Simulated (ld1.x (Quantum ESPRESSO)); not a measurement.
# An RRKJ potential for Mo, from input to tests, part 2 of 2

Task: generate the file, and judge it by its errors in other configurations, its logarithmic derivatives, its ghosts and its cutoff.

ld1.x (Quantum ESPRESSO) 7.5; LDA (PZ), scalar-relativistic. Step numbers count through all parts.

## (3) Transferability test

The input, Mo.test.in:

```
 &input
   title='Mo', zed=42., rel=1, dft='PZ', iswitch=2,
   config='[Kr] 4d5 5s1 5p0'
 /
 &test
   file_pseudo='Mo.UPF', nconf=10,
   configts(1)='4s2 4p6 4d5 5s1 5p0',
   configts(2)='4s2 4p6 4d5 5s0 5p0',
   configts(3)='4s2 4p6 4d4 5s0 5p0',
   configts(4)='4s2 4p6 4d3 5s0 5p0',
   configts(5)='4s2 4p6 4d4 5s2 5p0',
   configts(6)='4s2 4p6 4d6 5s0 5p0',
   configts(7)='4s2 4p6 4d5 5s0.5 5p0',
   configts(8)='4s2 4p6 4d2 5s0 5p0',
   configts(9)='4s2 4p6 4d5 5s1 5p0', lsdts(9)=1,
   configts(10)='4s2 4p6 4d5 5s0 5p0', lsdts(10)=1
 /
```

Command:

```console
$ ld1.x < Mo.test.in > Mo.test.out
```

Mo.test.out, the pseudopotential blocks, each with the warnings that came before it:

```text
     Warning: n=1, l=0 expected 0 nodes, found 1
     ---------------------- Testing the pseudopotential ----------------------

     Mo
     scalar relativistic calculation

     atomic number is 42.00   valence charge is 14.00
     dft =PZ   lsd =0 sic =0 latt =0  beta=0.20 tr2=1.0E-14
     mesh =1229 r(mesh) = 100.71859 xmin = -7.00 dx = 0.01250

     n l     nl             e AE (Ry)        e PS (Ry)    De AE-PS (Ry)
     1 0     4S   1( 2.00)       -4.73503       -4.73503       -0.00000
     2 1     4P   1( 6.00)       -2.83621       -2.83621       -0.00000
     3 2     4D   1( 5.00)       -0.28925       -0.28925        0.00000
     2 0     5S   1( 1.00)       -0.31821       -0.29362       -0.02459  !
     3 1     5P   1( 0.00)       -0.08560       -0.08772        0.00212

     eps = 5.5E-15  iter = 13

     Etot =   -8088.835692 Ry,   -4044.417846 Ha, -110054.216145 eV
     Etotps =  -151.679501 Ry,     -75.839750 Ha,   -2063.704743 eV

     Ekin =      45.086316 Ry,      22.543158 Ha,     613.430577 eV
     Encl =    -288.004913 Ry,    -144.002457 Ha,   -3918.506468 eV
     Ehrt =     111.453493 Ry,      55.726747 Ha,    1516.402030 eV
     Ecxc =     -33.533175 Ry,     -16.766587 Ha,    -456.242083 eV
     (Ecc =     -15.763026 Ry,      -7.881513 Ha,    -214.466899 eV)
     Epseu=      13.318778 Ry,       6.659389 Ha,     181.211200 eV

     ---------------------- End of pseudopotential test ----------------------

     BEWARE! Errors in PS-KS equations
     Warning: n=2, l=0 expected 1 nodes, found 3
     Warning: n=2, l=1 expected 0 nodes, found 1
     Warning: n=3, l=1 expected 1 nodes, found 3
     ---------------------- Testing the pseudopotential ----------------------

     Mo
     [...]
     n l     nl             e AE (Ry)        e PS (Ry)    De AE-PS (Ry)
     1 0     4S   1( 2.00)       -5.23795       -5.24312        0.00517  !
     2 1     4P   1( 6.00)       -3.34127       -0.02410       -3.31717  !
     3 2     4D   1( 5.00)       -0.78364       -0.00173       -0.78191  !
     2 0     5S   1( 0.00)       -0.74605       -0.74605        0.00000
     3 1     5P   1( 0.00)       -0.44623       -0.44623        0.00000

     eps = 7.7E-15  iter = 34

     Etot =   -8088.307543 Ry,   -4044.153771 Ha, -110047.030311 eV
     Etotps =   -26.402514 Ry,     -13.201257 Ha,    -359.224497 eV
     dEtot_ae =       0.528149 Ry
     dEtot_ps =     125.276987 Ry,   Delta E=    -124.748838 Ry

     [...]
     ---------------------- End of pseudopotential test ----------------------

     BEWARE! Errors in PS-KS equations
     ---------------------- Testing the pseudopotential ----------------------

     Mo
     [...]
     n l     nl             e AE (Ry)        e PS (Ry)    De AE-PS (Ry)
     1 0     4S   1( 2.00)       -6.09087       -7.03747        0.94660  !
     2 1     4P   1( 6.00)       -4.18173       -0.61431       -3.56742  !
     3 2     4D   1( 4.00)       -1.54772       -0.15325       -1.39447  !
     2 0     5S   1( 0.00)       -1.32339       -1.32339        0.00000
     3 1     5P   1( 0.00)       -0.94261       -0.94261        0.00000

     eps = 3.0E-16  iter = 21

     Etot =   -8087.153416 Ry,   -4043.576708 Ha, -110031.327610 eV
     Etotps =   -34.136810 Ry,     -17.068405 Ha,    -464.454960 eV
     dEtot_ae =       1.682276 Ry
     dEtot_ps =     117.542691 Ry,   Delta E=    -115.860415 Ry

     [...]
     ---------------------- End of pseudopotential test ----------------------

     BEWARE! Errors in PS-KS equations
     ---------------------- Testing the pseudopotential ----------------------

     Mo
     [...]
     n l     nl             e AE (Ry)        e PS (Ry)    De AE-PS (Ry)
     1 0     4S   1( 2.00)       -7.08345      -13.53937        6.45592  !
     2 1     4P   1( 6.00)       -5.15483       -2.11728       -3.03755  !
     3 2     4D   1( 3.00)       -2.43358       -0.26886       -2.16472  !
     2 0     5S   1( 0.00)       -1.97954       -1.97954        0.00000
     3 1     5P   1( 0.00)       -1.52382       -1.52382        0.00000

     eps = 3.7E-16  iter = 28

     Etot =   -8085.171789 Ry,   -4042.585894 Ha, -110004.366206 eV
     Etotps =   -56.352061 Ry,     -28.176030 Ha,    -766.708847 eV
     dEtot_ae =       3.663903 Ry
     dEtot_ps =      95.327440 Ry,   Delta E=     -91.663537 Ry

     [...]
     ---------------------- End of pseudopotential test ----------------------

     BEWARE! Errors in PS-KS equations
     ---------------------- Testing the pseudopotential ----------------------

     Mo
     [...]
     n l     nl             e AE (Ry)        e PS (Ry)    De AE-PS (Ry)
     1 0     4S   1( 2.00)       -4.93285       -5.32352        0.39067  !
     2 1     4P   1( 6.00)       -3.02422       -0.25720       -2.76702  !
     3 2     4D   1( 4.00)       -0.42621       -0.00218       -0.42403  !
     2 0     5S   1( 2.00)       -0.37345       -0.00240       -0.37105  !
     3 1     5P   1( 0.00)       -0.11384       -0.11384        0.00000

     eps = 4.7E-15  iter = 28

     Etot =   -8088.825501 Ry,   -4044.412751 Ha, -110054.077493 eV
     Etotps =   -27.966803 Ry,     -13.983402 Ha,    -380.507744 eV
     dEtot_ae =       0.010191 Ry
     dEtot_ps =     123.712698 Ry,   Delta E=    -123.702507 Ry

     [...]
     ---------------------- End of pseudopotential test ----------------------

     ---------------------- Testing the pseudopotential ----------------------

     Mo
     [...]
     n l     nl             e AE (Ry)        e PS (Ry)    De AE-PS (Ry)
     1 0     4S   1( 2.00)       -4.58090       -4.57434       -0.00657  !
     2 1     4P   1( 6.00)       -2.68908       -2.68152       -0.00756  !
     3 2     4D   1( 6.00)       -0.18506       -0.17900       -0.00607  !
     2 0     5S   1( 0.00)       -0.27344       -0.25083       -0.02261  !
     3 1     5P   1( 0.00)       -0.06361       -0.06430        0.00069

     eps = 8.2E-15  iter = 20

     Etot =   -8088.775310 Ry,   -4044.387655 Ha, -110053.394612 eV
     Etotps =  -151.639136 Ry,     -75.819568 Ha,   -2063.155548 eV
     dEtot_ae =       0.060382 Ry
     dEtot_ps =       0.040365 Ry,   Delta E=       0.020016 Ry

     [...]
     ---------------------- End of pseudopotential test ----------------------

     BEWARE! Errors in PS-KS equations
     ---------------------- Testing the pseudopotential ----------------------

     Mo
     [...]
     n l     nl             e AE (Ry)        e PS (Ry)    De AE-PS (Ry)
     1 0     4S   1( 2.00)       -4.97504       -3.29536       -1.67968  !
     2 1     4P   1( 6.00)       -3.07739       -0.24444       -2.83295  !
     3 2     4D   1( 5.00)       -0.52650       -0.00244       -0.52406  !
     2 0     5S   1( 0.50)       -0.52629       -0.00401       -0.52228  !
     3 1     5P   1( 0.00)       -0.25914       -0.25914        0.00000

     eps = 5.4E-15  iter = 29

     Etot =   -8088.625224 Ry,   -4044.312612 Ha, -110051.352582 eV
     Etotps =   -23.834637 Ry,     -11.917318 Ha,    -324.286750 eV
     dEtot_ae =       0.210468 Ry
     dEtot_ps =     127.844864 Ry,   Delta E=    -127.634396 Ry

     [...]
     ---------------------- End of pseudopotential test ----------------------

     BEWARE! Errors in PS-KS equations
     ---------------------- Testing the pseudopotential ----------------------

     Mo
     [...]
     n l     nl             e AE (Ry)        e PS (Ry)    De AE-PS (Ry)
     1 0     4S   1( 2.00)       -8.18391       -9.11404        0.93013  !
     2 1     4P   1( 6.00)       -6.23003       -0.39317       -5.83686  !
     3 2     4D   1( 2.00)       -3.41688       -0.05920       -3.35768  !
     2 0     5S   1( 0.00)       -2.70040       -2.70040        0.00000
     3 1     5P   1( 0.00)       -2.17501       -2.17501        0.00000

     eps = 6.9E-15  iter = 55

     Etot =   -8082.254145 Ry,   -4041.127072 Ha, -109964.669635 eV
     Etotps =   -36.468562 Ry,     -18.234281 Ha,    -496.180067 eV
     dEtot_ae =       6.581547 Ry
     dEtot_ps =     115.210939 Ry,   Delta E=    -108.629392 Ry

     [...]
     ---------------------- End of pseudopotential test ----------------------

     BEWARE! Errors in PS-KS equations
     ---------------------- Testing the pseudopotential ----------------------

     Mo
     [...]
     n l     nl             e AE (Ry)        e PS (Ry)    De AE-PS (Ry)
     1 0     4S   1( 1.00)       -4.76976       -1.23673       -3.53302  !
     2 1     4P   1( 3.00)       -2.87852       -0.00220       -2.87632  !
     3 2     4D   1( 5.00)       -0.34200       -0.00000       -0.34200  !
     2 0     5S   1( 1.00)       -0.35557       -0.00000       -0.35557  !
     3 1     5P   1( 0.00)       -0.10433       -0.10433        0.00000
     1 0     4S   2( 1.00)       -4.59265       -1.23819       -3.35446  !
     2 1     4P   2( 3.00)       -2.68471       -0.00192       -2.68279  !
     3 2     4D   2( 0.00)       -0.12641       -0.12641        0.00000
     2 0     5S   2( 0.00)       -0.19007       -0.19007        0.00000
     3 1     5P   2( 0.00)       -0.01706       -0.01706        0.00000

     eps = 6.1E-15  iter = 96

     Etot =   -8089.124077 Ry,   -4044.562038 Ha, -110058.139824 eV
     Etotps =   -18.250296 Ry,      -9.125148 Ha,    -248.307927 eV
     dEtot_ae =      -0.288385 Ry
     dEtot_ps =     133.429205 Ry,   Delta E=    -133.717590 Ry

     [...]
     ---------------------- End of pseudopotential test ----------------------

     BEWARE! Errors in PS-KS equations
     ---------------------- Testing the pseudopotential ----------------------

     Mo
     [...]
     n l     nl             e AE (Ry)        e PS (Ry)    De AE-PS (Ry)
     1 0     4S   1( 1.00)       -5.28746       -5.90975        0.62229  !
     2 1     4P   1( 3.00)       -3.39819       -0.08078       -3.31741  !
     3 2     4D   1( 5.00)       -0.84683       -0.05312       -0.79371  !
     2 0     5S   1( 0.00)       -0.78507       -0.78507        0.00000
     3 1     5P   1( 0.00)       -0.46936       -0.46936        0.00000
     1 0     4S   2( 1.00)       -5.10561       -5.68094        0.57533  !
     2 1     4P   2( 3.00)       -3.20057       -0.07534       -3.12522  !
     3 2     4D   2( 0.00)       -0.63837       -0.63837        0.00000
     2 0     5S   2( 0.00)       -0.64123       -0.64123        0.00000
     3 1     5P   2( 0.00)       -0.37434       -0.37434        0.00000

     eps = 8.8E-15  iter = 39

     Etot =   -8088.556758 Ry,   -4044.278379 Ha, -110050.421054 eV
     Etotps =   -28.087689 Ry,     -14.043845 Ha,    -382.152480 eV
     dEtot_ae =       0.278934 Ry
     dEtot_ps =     123.591812 Ry,   Delta E=    -123.312878 Ry

     [...]
     ---------------------- End of pseudopotential test ----------------------
```

8 tests gave no usable energy difference (4s2 4p6 4d5 5s0 5p0; 4s2 4p6 4d4 5s0 5p0; 4s2 4p6 4d3 5s0 5p0; 4s2 4p6 4d4 5s2 5p0; others).

Excitation and ionisation energies from 4s2 4p6 4d5 5s1 5p0, with the error of the potential.

```csv
valence configuration,charge,ΔE all-electron (eV),error AE − PS (meV)
4s2 4p6 4d6 5s0 5p0,0,0.822,+272
```

## (4) Logarithmic derivatives

Taken from the files of the generation run. The phase is arctan(r·u′/u) with u = r·R, unwrapped, with energies in Ry. A pole is an energy at which the radial function vanishes at the test radius. The pseudo phase is shifted by a multiple of π to meet the all-electron one at the reference energy. Levels narrower than the energy grid can be missing from the poles. The last column is the largest difference on the grid between −1 and +1 Ry.

| channel | radius (bohr) | reference (Ry) | poles AE | poles PS | window around the reference with phases within 0.05 rad (Ry) | largest difference near zero (rad) |
| --- | --- | --- | --- | --- | --- | --- |
| s | 2.30 | -4.74 | -4.61, 4.71 | -4.61 | below -0.7 | 0.412 |
| p | 2.30 | -2.84 | -2.57 | -2.57 | below 0.8 | 0.046 |
| d | 2.30 | -0.29 | 0.65 | 0.65 | the whole range | 0.000 |

Phases (rad) along the scan:

```csv
E (Ry),s AE,s PS,d AE,d PS
-7.00,1.376,1.376,1.403,1.403
-6.48,1.361,1.361,1.396,1.396
-5.96,1.337,1.338,1.388,1.388
-5.44,1.287,1.288,1.379,1.379
-4.92,0.746,0.750,1.368,1.368
-4.40,-1.676,-1.675,1.355,1.355
-3.88,-1.755,-1.753,1.338,1.338
-3.36,-1.794,-1.791,1.318,1.318
-2.84,-1.829,-1.825,1.289,1.290
-2.32,-1.868,-1.862,1.248,1.248
-1.80,-1.920,-1.908,1.181,1.181
-1.28,-1.993,-1.973,1.040,1.040
-0.76,-2.113,-2.070,0.570,0.570
-0.24,-2.337,-2.238,-0.922,-0.922
0.28,-2.820,-2.565,-1.446,-1.445
0.80,-3.600,-3.188,-1.607,-1.607
1.32,-4.124,-3.846,-1.700,-1.699
1.84,-4.367,-4.205,-1.778,-1.777
2.36,-4.494,-4.387,-1.866,-1.865
2.88,-4.572,-4.490,-1.994,-1.991
3.40,-4.625,-4.558,-2.231,-2.224
3.92,-4.665,-4.605,-2.786,-2.767
4.44,-4.697,-4.640,-3.683,-3.660
4.96,-4.725,-4.669,-4.179,-4.168
```

## (5) Cutoff and ghost test in a Bessel basis

A separate test, outside the generator: the pseudo-atom's Hamiltonian at the reference potential is diagonalised in spherical Bessel functions j_l(qr) that vanish at 20 bohr, with q² up to the cutoff.

All-electron valence levels (Ry): 4s -4.7350, 5s -0.3182, 4p -2.8362, 5p -0.0856, 4d -0.2893. The lowest levels of each channel (Ry) by cutoff; the last column sums, over occupied levels, occupation times the distance from the level at 400 Ry. A positive value at high cutoff is not a bound level.

```csv
cutoff (Ry),s #1,s #2,p #1,p #2,d #1,f #1,Σ f·Δε (mRy)
8,-3.7024,-0.2187,-2.2087,-0.0526,-0.0030,0.1073,7336.6
12,-3.9492,-0.2342,-2.6385,-0.0730,-0.0887,0.1073,3820.6
21,-4.5312,-0.2775,-2.8296,-0.0863,-0.2404,0.1073,708.1
30,-4.7040,-0.2911,-2.8361,-0.0875,-0.2812,0.1073,105.4
40,-4.7346,-0.2936,-2.8362,-0.0876,-0.2891,0.1073,2.2
45,-4.7348,-0.2936,-2.8362,-0.0877,-0.2892,0.1073,0.9
55,-4.7350,-0.2936,-2.8362,-0.0877,-0.2893,0.1073,0.5
400,-4.7350,-0.2936,-2.8362,-0.0877,-0.2893,0.1073,0.0
```

The sum stays within 10 mRy from 40 Ry and within 1 mRy from 45 Ry. The sum leaves out empty levels, which can need more. Ghost test: no level below the all-electron spectrum of its channel (s, p, d, f tested).

## (6) What came out

What follows sums up all 2 parts.

| quantity | value |
| --- | --- |
| cutoffs for 10 and 1 mRy, occupied levels | 40 Ry and 45 Ry |
| bound ghosts | none found |
| largest miss of a reference level | 335 meV (5s) |
| largest test error (AE − PS) | +272 meV, for 4s2 4p6 4d6 5s0 5p0 (8 tests unsolved) |
| largest phase difference near zero energy, channels read | 0.412 rad |

Already in the reference configuration the 5s level is off by 335 meV; it has no partial wave or projector of its own. Of the tests 8 gave no usable energy difference, which is a warning in itself. It counts as of middling hardness, with 40 Ry needed at the looser tolerance. No bound ghost shows below the valence levels. Of the channels read, s scatters worst near zero energy, by up to 0.41 rad.

Time and hardware: the calculation behind this took 10 s of wall time on one thread (processor not recorded).
